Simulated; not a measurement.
# TaRu2: one candidate structure, part 3 of 3

Aim: relax TaRu2 from this start, AlB2 type (P6/mmm, No. 191), and see where it ends.

DFT PBE, scalar-relativistic, plane waves, PAW. The steps go on from the part before.

### 5 Relaxing cell and atoms

input.yaml reads:

```yaml
crystal:
  lattice:
    - [4.3597193381, 0.0, 0.0]
    - [-2.179859669, 3.7756277002, 0.0]
    - [0.0, 0.0, 2.8128693095]
  atoms:
    - { symbol: Ta, position: [0.0, 0.0, 0.0] }
    - { symbol: Ru, position: [0.3333333333, 0.6666666667, 0.5] }
    - { symbol: Ru, position: [0.6666666667, 0.3333333333, 0.5] }
basis:
  ecutwfc: 420
kpoints:
  mp_grid: { grid: [12, 12, 16] }
hamiltonian:
  xc: pbe
scf:
  occupations: { method: gaussian, width: 0.1 }
output:
  forces: true
  stress: true
  eigenvalues: true
  write_density: true
  write_potential: true
  elf: true
  volumetric_format: npy
relax:
  adjacent_minimum: "off"
  f_tol: 0.01
  max_steps: 80
  cell: { stress_tol: 0.05 }
```

The run is started by

```console
dft run input.yaml --threads 1 --pin off --max-ram 2560MiB --backend cpu --events-out ev --progress --plain --runs-dir out
```

What it wrote:

```text
Warning: RAYON_NUM_THREADS=1 ignored (pool sized by the plan → 1); use --threads N
Engine: dft, x86_64-unknown-linux-gnu
Pseudopotentials: kind: paw
Pseudopotential: Ta, paw, valence charge 13, recommended cutoff 420 eV (normal), Ta.paw
Pseudopotential: Ru, paw, valence charge 16, recommended cutoff 420 eV (normal), Ru.paw
Functional definition: PBE
  parameter kappa = 0.804
  parameter beta = 0.06672455060314922
  exchange = pbe_x(kappa = kappa, mu = beta*pi^2/3)
  correlation = pbe_c(beta = beta)
Crystal: 3 atoms, lattice volume = 46.302 Å³
Basis set: ecut = 420 eV, 915 PW (Γ), exchange–correlation on 60×60×40 points (8 copies of the dense FFT grid, shifted against one another)
Bands: 27, of which v1, the nominal top of the filled ones, is band 23 counted from 1 (22 counted from 0)
Symmetry: 24 space group operations
Space group: P6/mmm (ITA 191), of the structure as read, at distance tolerance 3.6e-5 Å
k-points: 171 of 2304
Non-local potential: Ta, projectors of the file, l = 0: 3, l = 1: 2, l = 2: 2, l = 3: 1
Non-local potential: Ru, projectors of the file, l = 0: 3, l = 1: 2, l = 2: 2, l = 3: 1
PAW form: soft (Blöchl's): semilocal exchange-correlation on the pseudo side does not see the compensation charge
PAW one-centre angular grid: Ta, 590 points (default); XC on 64 Gauss nodes
PAW one-centre angular grid: Ru, 590 points (default); XC on 64 Gauss nodes
Initial density: superposition of atomic densities (neutral atoms: chi_scale 0, normalization atom), corrected by the library's trained network
Initial wavefunctions: pseudopotential atomic-orbital guess
Functional: x = pbe(κ = 0.804, μ = 0.2195149727645171), c = pbe(β = 0.06672455060314922)
SCF iter   1: F=—  HF=-21689.671483 eV  |F-HF|=—  |Δ(HF+E_count)|=         —  Δρ=1.78e-2  dr2=1.95e-1  ethr=1.77e-3  ⟨swp⟩=4.8  Hψ=16729  notcnv=0
preconditioner: auto → none  [metal: Δε(μ)=0.020 eV  Ē_g=4.547 eV  σ=0.100 eV  W_gap=0.11  n_scr=8 (ndim 8)  ℏωp=25.0 eV  f_vac=0.000  D(μ)=2.86/eV (n_scr^D=32)  sad-step TF]
SCF iter   2: F=—  HF=-21689.665170 eV  |F-HF|=—  |Δ(HF+E_count)|=   6.31e-3  Δρ=1.16e-2  dr2=1.11e-1  ethr=4.34e-4  ⟨swp⟩=1.0  Hψ=5986  notcnv=0
SCF iter   3: F=—  HF=-21689.654353 eV  |F-HF|=—  |Δ(HF+E_count)|=   1.08e-2  Δρ=2.09e-3  dr2=1.09e-3  ethr=2.46e-4  ⟨swp⟩=1.8  Hψ=4917  notcnv=0  defer=2
SCF iter   4: F=—  HF=-21689.654265 eV  |F-HF|=—  |Δ(HF+E_count)|=   8.84e-5  Δρ=7.19e-4  dr2=2.03e-4  ethr=2.42e-6  ⟨swp⟩=2.0  Hψ=8355  notcnv=0  defer=2
SCF iter   5: F=—  HF=-21689.654199 eV  |F-HF|=—  |Δ(HF+E_count)|=   6.62e-5  Δρ=9.92e-5  dr2=2.27e-6  ethr=4.50e-7  ⟨swp⟩=2.4  Hψ=8125  notcnv=0  defer=2
SCF iter   6: F=—  HF=-21689.654248 eV  |F-HF|=—  |Δ(HF+E_count)|=   4.98e-5  Δρ=1.47e-5  dr2=3.28e-8  ethr=2.22e-10  ⟨swp⟩=8.0  Hψ=33666  notcnv=0
SCF iter   7: F=-21689.654248 eV  HF=-21689.654248 eV  |F-HF|=2.71e-9  |Δ(HF+E_count)|=   2.15e-8  Δρ=2.64e-6  dr2=3.84e-9  ethr=7.28e-11  ⟨swp⟩=5.1  Hψ=28346  notcnv=0
the search or the solves at the SCF's close seem to have found levels that the self-consistency loop had missed (the run counts 1). By its estimate they hold under 1e-12 electrons; where the run keeps them, the occupations were computed again with them
SCF 1 converged in 7 iterations: F = -21689.654248 eV  dr2 = 3.84e-9
relax step   1: F+E_penalty+E_count = -21689.65424844 eV  Δ(F+E_penalty+E_count) = +0.000e0 eV  max|allowed force component| = 3.065e-17 eV/Å  Δτ_max = 0.0000 Å  P = +0.594 GPa  Ω = 46.302 Å³  (7 SCF iters, dr2 threshold 1.00e-7 eV, accepted)
Crystal: 3 atoms, lattice volume = 46.531 Å³
Initial density: handed on by an earlier stage of this run
Initial wavefunctions: those handed on with the density
iter 1 solved again at ethr=2.22e-6 eV; its pass at ethr=3.10e-3 eV (dr2=9.97e-4 eV) is discarded
SCF iter   1: F=—  HF=-21689.654370 eV  |F-HF|=—  |Δ(HF+E_count)|=         —  Δρ=1.13e-3  dr2=1.11e-3  ethr=2.22e-6  ⟨swp⟩=2.0  Hψ=22269  notcnv=0
preconditioner: auto → none  [metal: Δε(μ)=0.007 eV  Ē_g=4.551 eV  σ=0.100 eV  W_gap=0.04  n_scr=8 (ndim 8)  ℏωp=24.9 eV  f_vac=0.000  D(μ)=2.82/eV (n_scr^D=26)]
SCF iter   2: F=—  HF=-21689.654260 eV  |F-HF|=—  |Δ(HF+E_count)|=   1.09e-4  Δρ=3.54e-4  dr2=6.86e-5  ethr=2.22e-6  ⟨swp⟩=1.5  Hψ=4758  notcnv=0
SCF iter   3: F=—  HF=-21689.654296 eV  |F-HF|=—  |Δ(HF+E_count)|=   3.58e-5  Δρ=1.28e-4  dr2=8.90e-6  ethr=1.53e-7  ⟨swp⟩=1.7  Hψ=4976  notcnv=0
iter 4 did not close the SCF: its close was put off for the readings that it lacked (scf_convergence_deferred on its scf_iter line)
SCF iter   4: F=-21689.654295 eV  HF=-21689.654295 eV  |F-HF|=9.24e-8  |Δ(HF+E_count)|=   7.13e-7  Δρ=2.99e-5  dr2=2.03e-7  ethr=1.98e-8  ⟨swp⟩=2.0  Hψ=5928  notcnv=0
iter 5 did not close the SCF: its close was put off for the readings that it lacked (scf_convergence_deferred on its scf_iter line)
SCF iter   5: F=-21689.654295 eV  HF=-21689.654295 eV  |F-HF|=7.09e-9  |Δ(HF+E_count)|=   3.79e-8  Δρ=5.68e-6  dr2=1.20e-8  ethr=4.52e-10  ⟨swp⟩=2.0  Hψ=8511  notcnv=0
SCF iter   6: F=-21689.654295 eV  HF=-21689.654295 eV  |F-HF|=3.27e-11  |Δ(HF+E_count)|=  8.04e-10  Δρ=9.69e-7  dr2=1.63e-10  ethr=2.68e-11  ⟨swp⟩=5.4  Hψ=26323  notcnv=0
SCF 2 converged in 6 iterations: F = -21689.654295 eV  dr2 = 1.63e-10
relax step   2: F+E_penalty+E_count = -21689.65429524 eV  Δ(F+E_penalty+E_count) = -4.680e-5 eV  max|allowed force component| = 2.313e-17 eV/Å  Δτ_max = 0.0000 Å  P = -0.817 GPa  Ω = 46.531 Å³  energy of the carried Pulay correction = -1.134e-4 eV  (6 SCF iters, dr2 threshold 3.00e-7 eV, accepted)
Crystal: 3 atoms, lattice volume = 46.374 Å³
iter 1 solved again at ethr=3.16e-6 eV; its pass at ethr=3.10e-3 eV (dr2=1.42e-3 eV) is discarded
SCF iter   1: F=—  HF=-21689.654834 eV  |F-HF|=—  |Δ(HF+E_count)|=         —  Δρ=1.15e-3  dr2=1.43e-3  ethr=3.16e-6  ⟨swp⟩=2.0  Hψ=17949  notcnv=0
preconditioner: auto → none  [metal: Δε(μ)=0.017 eV  Ē_g=4.566 eV  σ=0.100 eV  W_gap=0.10  n_scr=8 (ndim 8)  ℏωp=25.0 eV  f_vac=0.000  D(μ)=2.80/eV (n_scr^D=26)]
SCF iter   2: F=—  HF=-21689.654709 eV  |F-HF|=—  |Δ(HF+E_count)|=   1.25e-4  Δρ=3.11e-4  dr2=1.02e-4  ethr=3.16e-6  ⟨swp⟩=1.3  Hψ=4688  notcnv=0
SCF iter   3: F=—  HF=-21689.654743 eV  |F-HF|=—  |Δ(HF+E_count)|=   3.37e-5  Δρ=8.39e-5  dr2=4.94e-6  ethr=2.26e-7  ⟨swp⟩=1.8  Hψ=4970  notcnv=0
iter 4 did not close the SCF: its close was put off for the readings that it lacked (scf_convergence_deferred on its scf_iter line)
SCF iter   4: F=-21689.654742 eV  HF=-21689.654742 eV  |F-HF|=5.76e-9  |Δ(HF+E_count)|=   3.03e-7  Δρ=2.04e-5  dr2=4.93e-8  ethr=1.10e-8  ⟨swp⟩=2.0  Hψ=5608  notcnv=0
iter 5 did not close the SCF: its close was put off for the readings that it lacked (scf_convergence_deferred on its scf_iter line)
SCF iter   5: F=-21689.654742 eV  HF=-21689.654742 eV  |F-HF|=4.12e-9  |Δ(HF+E_count)|=   1.63e-8  Δρ=3.92e-6  dr2=5.79e-9  ethr=1.09e-10  ⟨swp⟩=2.0  Hψ=8479  notcnv=0
SCF iter   6: F=-21689.654742 eV  HF=-21689.654742 eV  |F-HF|=3.64e-12  |Δ(HF+E_count)|=   1.67e-9  Δρ=4.82e-7  dr2=4.52e-11  ethr=1.29e-11  ⟨swp⟩=4.8  Hψ=26425  notcnv=0
SCF 3 converged in 6 iterations: F = -21689.654742 eV  dr2 = 4.52e-11
relax step   3: F+E_penalty+E_count = -21689.65474232 eV  Δ(F+E_penalty+E_count) = -4.471e-4 eV  max|allowed force component| = 3.826e-17 eV/Å  Δτ_max = 0.0000 Å  P = +0.047 GPa  Ω = 46.374 Å³  energy of the carried Pulay correction = -4.520e-5 eV  (6 SCF iters, dr2 threshold 3.00e-7 eV, accepted)
Crystal: 3 atoms, lattice volume = 46.385 Å³
iter 1 solved again at ethr=6.24e-8 eV; its pass at ethr=3.10e-3 eV (dr2=2.81e-5 eV) is discarded
SCF iter   1: F=—  HF=-21689.654700 eV  |F-HF|=—  |Δ(HF+E_count)|=         —  Δρ=1.67e-4  dr2=2.79e-5  ethr=6.24e-8  ⟨swp⟩=3.0  Hψ=21481  notcnv=0
preconditioner: auto → none  [metal: Δε(μ)=0.009 eV  Ē_g=4.567 eV  σ=0.100 eV  W_gap=0.05  n_scr=8 (ndim 8)  ℏωp=25.0 eV  f_vac=0.000  D(μ)=2.82/eV (n_scr^D=26)]
SCF iter   2: F=—  HF=-21689.654745 eV  |F-HF|=—  |Δ(HF+E_count)|=   4.43e-5  Δρ=4.30e-5  dr2=1.71e-6  ethr=6.20e-8  ⟨swp⟩=1.4  Hψ=4733  notcnv=0
SCF iter   3: F=—  HF=-21689.654744 eV  |F-HF|=—  |Δ(HF+E_count)|=   3.48e-7  Δρ=1.75e-5  dr2=2.64e-7  ethr=3.80e-9  ⟨swp⟩=2.0  Hψ=6319  notcnv=0
iter 4 did not close the SCF: its close was put off for the readings that it lacked (scf_convergence_deferred on its scf_iter line)
SCF iter   4: F=-21689.654744 eV  HF=-21689.654744 eV  |F-HF|=1.17e-9  |Δ(HF+E_count)|=   2.76e-8  Δρ=3.90e-6  dr2=3.09e-9  ethr=5.87e-10  ⟨swp⟩=2.0  Hψ=5613  notcnv=0
iter 5 did not close the SCF: its close was put off for the readings that it lacked (scf_convergence_deferred on its scf_iter line)
SCF iter   5: F=-21689.654744 eV  HF=-21689.654744 eV  |F-HF|=0.00e0  |Δ(HF+E_count)|=  6.40e-10  Δρ=1.28e-6  dr2=2.02e-10  ethr=6.87e-12  ⟨swp⟩=2.0  Hψ=7715  notcnv=0
SCF iter   6: F=-21689.654744 eV  HF=-21689.654744 eV  |F-HF|=1.46e-11  |Δ(HF+E_count)|=  3.64e-11  Δρ=2.17e-7  dr2=2.06e-11  ethr=1.00e-12  ⟨swp⟩=4.4  Hψ=21698  notcnv=0
SCF 4 converged in 6 iterations: F = -21689.654744 eV  dr2 = 2.06e-11
relax step   4: F+E_penalty+E_count = -21689.65474437 eV  Δ(F+E_penalty+E_count) = -2.051e-6 eV  max|allowed force component| = 2.583e-17 eV/Å  Δτ_max = 0.0000 Å  P = -0.000 GPa  Ω = 46.385 Å³  energy of the carried Pulay correction = -4.861e-5 eV  (6 SCF iters, accepted)
Initial wavefunctions: pseudopotential atomic-orbital guess (no wavefunctions were taken with the density)
iter 1 solved again at ethr=3.66e-8 eV; its pass at ethr=3.10e-3 eV (dr2=1.65e-5 eV) is discarded
SCF iter   1: F=—  HF=-21689.654750 eV  |F-HF|=—  |Δ(HF+E_count)|=         —  Δρ=1.01e-5  dr2=7.40e-9  ethr=3.66e-8  ⟨swp⟩=3.6  Hψ=31030  notcnv=0
preconditioner: auto → none  [metal: Δε(μ)=0.010 eV  Ē_g=4.567 eV  σ=0.100 eV  W_gap=0.06  n_scr=8 (ndim 8)  ℏωp=25.0 eV  f_vac=0.000  D(μ)=2.82/eV (n_scr^D=26)]
SCF iter   2: F=—  HF=-21689.654798 eV  |F-HF|=—  |Δ(HF+E_count)|=   4.80e-5  Δρ=4.45e-6  dr2=1.29e-9  ethr=1.64e-11  ⟨swp⟩=2.8  Hψ=9321  notcnv=0
SCF iter   3: F=—  HF=-21689.654798 eV  |F-HF|=—  |Δ(HF+E_count)|=   1.15e-9  Δρ=9.68e-7  dr2=1.11e-10  ethr=2.87e-12  ⟨swp⟩=2.0  Hψ=6331  notcnv=0
iter 4 did not close the SCF: its close was put off for the readings that it lacked (scf_convergence_deferred on its scf_iter line)
SCF iter   4: F=-21689.654798 eV  HF=-21689.654798 eV  |F-HF|=1.09e-11  |Δ(HF+E_count)|=  5.82e-11  Δρ=2.17e-7  dr2=3.58e-12  ethr=1.00e-12  ⟨swp⟩=1.8  Hψ=5863  notcnv=0
iter 5 did not close the SCF: its close was put off for the readings that it lacked (scf_convergence_deferred on its scf_iter line)
SCF iter   5: F=-21689.654798 eV  HF=-21689.654798 eV  |F-HF|=3.64e-12  |Δ(HF+E_count)|=  3.64e-12  Δρ=4.86e-8  dr2=4.60e-13  ethr=1.00e-12  ⟨swp⟩=1.0  Hψ=4617  notcnv=0
iter 6 did not close the SCF: its close was put off for the readings that it lacked (scf_convergence_deferred on its scf_iter line)
SCF iter   6: F=-21689.654798 eV  HF=-21689.654798 eV  |F-HF|=7.28e-12  |Δ(HF+E_count)|=  3.64e-12  Δρ=9.40e-9  dr2=2.96e-14  ethr=1.00e-12  ⟨swp⟩=1.0  Hψ=4617  notcnv=0
iter 7 did not close the SCF: its close was put off for the readings that it lacked (scf_convergence_deferred on its scf_iter line)
SCF iter   7: F=-21689.654798 eV  HF=-21689.654798 eV  |F-HF|=3.64e-12  |Δ(HF+E_count)|=  3.64e-12  Δρ=1.54e-9  dr2=1.60e-15  ethr=1.00e-12  ⟨swp⟩=1.0  Hψ=4617  notcnv=0
SCF iter   8: F=-21689.654798 eV  HF=-21689.654798 eV  |F-HF|=1.46e-11  |Δ(HF+E_count)|=  3.64e-12  Δρ=3.38e-10  dr2=2.59e-17  ethr=1.00e-12  ⟨swp⟩=2.0  Hψ=13643  notcnv=0
SCF 5 converged in 8 iterations: F = -21689.654798 eV  dr2 = 2.59e-17
relax step   5: F+E_penalty+E_count = -21689.65479787 eV  Δ(F+E_penalty+E_count) = -5.350e-5 eV  max|allowed force component| = 2.930e-17 eV/Å  Δτ_max = 0.0000 Å  P = -0.001 GPa  Ω = 46.385 Å³  stress off target by 5.90e-3 GPa  SCF on the basis re-selected at this cell (its energy is not comparable with the rows above)  (8 SCF iters)
basis re-selected at this cell: Δ(F+E_penalty+E_count) = -5.350e-5 eV, ΔP = -0.001 GPa vs the last step (what re-selecting the basis moved, of the pressure what is left beyond the Pulay correction that the steps carried, after the strain that the cell walked since its last selection, with what the two solves' SCF thresholds leave and, on support functions, any second-order correction that the steps lacked; it is no measure of the basis error at this ecutwfc). This SCF's stress stands 5.90e-3 GPa from its target on what of the cell is left free (relax.cell.stress_tol is 5.00e-2 GPa) and its largest allowed force component is 2.93e-17 eV/Å (relax.f_tol is 1.00e-2 eV/Å): within both
SCF converged after 8 iterations
Free energy (F): -21689.654798 eV
Harris-Foulkes:  -21689.654798 eV  (|F-HF|=1.46e-11)
Internal energy: -21689.640714 eV  (E = F + TS)
E sigma→0 (E₀):  -21689.647756 eV
Entropy (-TS):   -0.014084 eV (-4.695 meV/atom)
Fermi energy:    21.055715 eV
--- Per-component energies (eV) ---
  E_band       = -256.853979
  E_kinetic    = 1394.831161
  E_local      = -3347.844823  (includes V_loc(G=0)·N_el)
  E_nonlocal   = 701.170634
  E_hartree    = 1117.121353
  E_xc         = -599.416282
  E_vxc        = -682.274046  (∫ρ·V_xc dr)
  E_paw        = -15318.397436  (= ΣΔE_a)
  E_vpaw       = -556.979450  (= ΣTr[D̂ρ^β])
  E_aug_tail   = -0.000161  (compensation charges beyond the density's cutoff)
  E_ewald      = -5637.105159
  E_smearing   = -0.014084  (= −TS)
  E_closure    = -0.000000  (closes the sum)
  Σ components = -21689.654798   (vs F -21689.654798, Δ=0.00e0)
--- Forces (eV/Å), atoms counted from 1 ---
  atom   1  Ta     0.00000000     0.00000000     0.00000000
  atom   2  Ru     0.00000000     0.00000000    -0.00000000
  atom   3  Ru    -0.00000000    -0.00000000     0.00000000
  max |Σ_I F_I| component: 4.63e-18 eV/Å
--- Stress (GPa, compression-positive) ---
        0.001189       0.000000       0.000000
        0.000000       0.001189       0.000000
        0.000000       0.000000      -0.005902
  P = ⅓ Tr σ = -0.0012 GPa (-0.012 kbar)
--- Band table (eV; the first three rows and the last of 171) ---
  k-point 0: bands = ["-51.6860", "-51.5000", "-46.7641", "-21.9948", "-21.9948", "-21.3763", "-21.3481", "-21.3481", "-21.2261", "-13.3002", "-13.3002", "-12.7745", "13.0537", "15.9910", "18.1866", "18.1866", "18.3869", "18.3869", "18.4265", "19.7741", "19.7741", "20.1745", "20.5961", "20.5961", "20.9070", "20.9070", "25.5078"]
  k-point 1: bands = ["-51.6847", "-51.4988", "-46.7618", "-21.9931", "-21.9931", "-21.3907", "-21.3467", "-21.3467", "-21.2391", "-13.2966", "-13.2966", "-12.8130", "13.1629", "16.0945", "18.1278", "18.1278", "18.2891", "18.2891", "18.5572", "19.4931", "19.4931", "20.3089", "20.8509", "20.8509", "21.0101", "21.0101", "25.4191"]
  k-point 2: bands = ["-51.6809", "-51.4954", "-46.7551", "-21.9884", "-21.9884", "-21.4315", "-21.3425", "-21.3425", "-21.2760", "-13.2865", "-13.2865", "-12.9212", "13.4795", "16.3854", "17.9594", "17.9594", "17.9660", "17.9660", "18.9418", "19.2193", "19.2193", "20.6973", "20.6973", "20.7151", "21.7134", "21.7134", "25.2034"]
  k-point 170: bands = ["-51.5602", "-51.5602", "-46.7016", "-22.0406", "-21.6581", "-21.6581", "-21.6329", "-21.6329", "-21.2222", "-13.7032", "-13.2039", "-13.2039", "15.4663", "16.8546", "17.4420", "17.4420", "17.7009", "17.7009", "18.6555", "18.6555", "20.5837", "21.3114", "21.3114", "22.7761", "23.4462", "23.4462", "23.9095"]
--- Relaxed structure (4 steps of the walk, 4 accepted, 1 SCFs on fresh bases) ---
  F+E_penalty+E_count = -21689.65479787 eV   max|allowed force component| = 2.930e-17 eV/Å   (the final SCF, on the basis selected at the relaxed cell)
  cell:  # Å, volume = 46.3854 Å³
    - [4.368132810370122, -2.8923412740285025e-11, -3.5074476137138606e-34]
    - [-2.1840664051600127, 3.7829139808993015, -2.713020171183302e-35]
    - [-2.7658739984526103e-34, -1.5086585446105148e-34, 2.8071085654040426]
  atoms:
    - { symbol: Ta, position: [2.141161831757281e-34, -9.918519720415196e-36, -2.8528549387315522e-36] }
    - { symbol: Ru, position: [0.33333333333333337, 0.6666666666666666, 0.5000000000000001] }
    - { symbol: Ru, position: [0.6666666666666667, 0.3333333333333333, 0.5000000000000001] }
```

It took 31 s on 1 thread of Intel Xeon 6975P-C (Granite Rapids), shared host; peak memory 0.5 GiB.

Step by step:

| step | energy from step 1 (eV/cell) | largest force component (eV/Å) | pressure (GPa) | volume (Å³) |
| --- | --- | --- | --- | --- |
| 1 | 0.0000 | 0.0000 | 0.59 | 46.30 |
| 2 | 0.0000 | 0.0000 | -0.82 | 46.53 |
| 3 | -0.0005 | 0.0000 | 0.05 | 46.37 |
| 4 | -0.0005 | 0.0000 | 0.00 | 46.39 |
| 5 | -0.0006 | 0.0000 | 0.00 | 46.39 |

Step 1 is the start. Step 5 repeats the geometry before it on a plane-wave basis chosen anew for that cell, so its energy need not be comparable with the rows above.

|  | before | after | change |
| --- | --- | --- | --- |
| a (Å) | 4.360 | 4.368 | +0.2 % |
| b (Å) | 4.360 | 4.368 | +0.2 % |
| c (Å) | 2.813 | 2.807 | -0.2 % |
| volume (Å³/atom) | 15.43 | 15.46 | +0.2 % |
| shortest distance (Å) | 2.517 | 2.522 | +0.2 % |
| space group (0.01 Å) | P6/mmm | P6/mmm | same |

Forces and stress were held to the start's 24 operations: a distortion of lower symmetry was not tested.

Density in a lattice plane of the grid's cell (edges 4.37 and 4.37 Å, at 0.500 of the third edge), which holds Ru.

Values in e/Å³, 12 rows by 12 columns:
```
0.32 0.29 0.28 0.34 0.55 0.89 0.88 0.54 0.33 0.28 0.29 0.32
0.28 0.28 0.36 0.93 2.77 4.04 2.62 0.81 0.35 0.28 0.28 0.29
0.28 0.34 0.93 4.14 7.95 8.04 3.91 0.84 0.34 0.28 0.28 0.28
0.34 0.55 2.77 7.95 9.95 8.06 2.62 0.57 0.34 0.34 0.35 0.33
0.44 0.89 4.04 8.04 8.06 4.14 0.88 0.46 0.57 0.84 0.81 0.54
0.52 0.88 2.62 3.91 2.62 0.88 0.52 0.88 2.62 3.91 2.62 0.88
0.44 0.54 0.81 0.84 0.57 0.46 0.88 4.14 8.06 8.04 4.04 0.89
0.34 0.33 0.35 0.34 0.34 0.57 2.62 8.06 9.95 7.95 2.77 0.55
0.28 0.28 0.28 0.28 0.34 0.84 3.91 8.04 7.95 4.14 0.93 0.34
0.28 0.29 0.28 0.28 0.35 0.81 2.62 4.04 2.77 0.93 0.36 0.28
0.32 0.32 0.29 0.28 0.33 0.54 0.88 0.89 0.55 0.34 0.28 0.29
0.36 0.32 0.28 0.28 0.34 0.44 0.52 0.44 0.34 0.28 0.28 0.32
```
Columns run along the first of these edges and rows up along the second, over one cell in 12 and 12 even steps from the bottom left corner. Atoms in the plane (fractional): Ru at (0.33, 0.67), Ru at (0.67, 0.33).

ELF in the same plane.

Values, 12 rows by 12 columns:
```
0.33 0.36 0.39 0.31 0.26 0.32 0.31 0.25 0.31 0.39 0.36 0.33
0.39 0.39 0.27 0.30 0.52 0.61 0.54 0.27 0.27 0.39 0.39 0.36
0.43 0.31 0.30 0.59 0.58 0.60 0.63 0.28 0.31 0.42 0.39 0.39
0.37 0.26 0.52 0.58 0.29 0.59 0.53 0.26 0.35 0.31 0.27 0.31
0.32 0.32 0.61 0.60 0.59 0.61 0.32 0.31 0.26 0.28 0.27 0.25
0.31 0.31 0.54 0.63 0.53 0.32 0.31 0.32 0.53 0.63 0.54 0.31
0.32 0.25 0.27 0.28 0.26 0.31 0.32 0.61 0.59 0.60 0.61 0.32
0.37 0.31 0.27 0.31 0.35 0.26 0.53 0.59 0.29 0.58 0.52 0.26
0.43 0.39 0.39 0.42 0.31 0.28 0.63 0.60 0.58 0.59 0.30 0.31
0.39 0.36 0.39 0.39 0.27 0.27 0.54 0.61 0.52 0.30 0.27 0.39
0.33 0.33 0.36 0.39 0.31 0.25 0.31 0.32 0.26 0.31 0.39 0.36
0.32 0.33 0.39 0.43 0.37 0.32 0.31 0.32 0.37 0.43 0.39 0.33
```
Columns run along the first of these edges and rows up along the second, over one cell in 12 and 12 even steps from the bottom left corner. Atoms in the plane (fractional): Ru at (0.33, 0.67), Ru at (0.67, 0.33).

Both are smooth fields of the valence electrons: close to the nuclei they are not physical.

### 6 Results

This closing draws on all 3 parts. Changes of volume or cell count from the first structure of part 1.

Formation energies count from the elements, computed with the same settings in runs not shown here.

| quantity | value |
| --- | --- |
| cell | a = 4.368 Å, b = 4.368 Å, c = 2.807 Å, α = 90.00°, β = 90.00°, γ = 120.00° |
| space group | P6/mmm (No. 191) |
| volume | 15.46 Å³/atom |
| gap on the mesh | none (metal) |
| formation energy from the elements | -0.006 eV/atom |

**Reading.** The space group stayed P6/mmm, and from the first guess the volume went from 13.32 to 15.46 Å³/atom. Its formation energy is near zero. Spin-orbit coupling is left out for Ta.
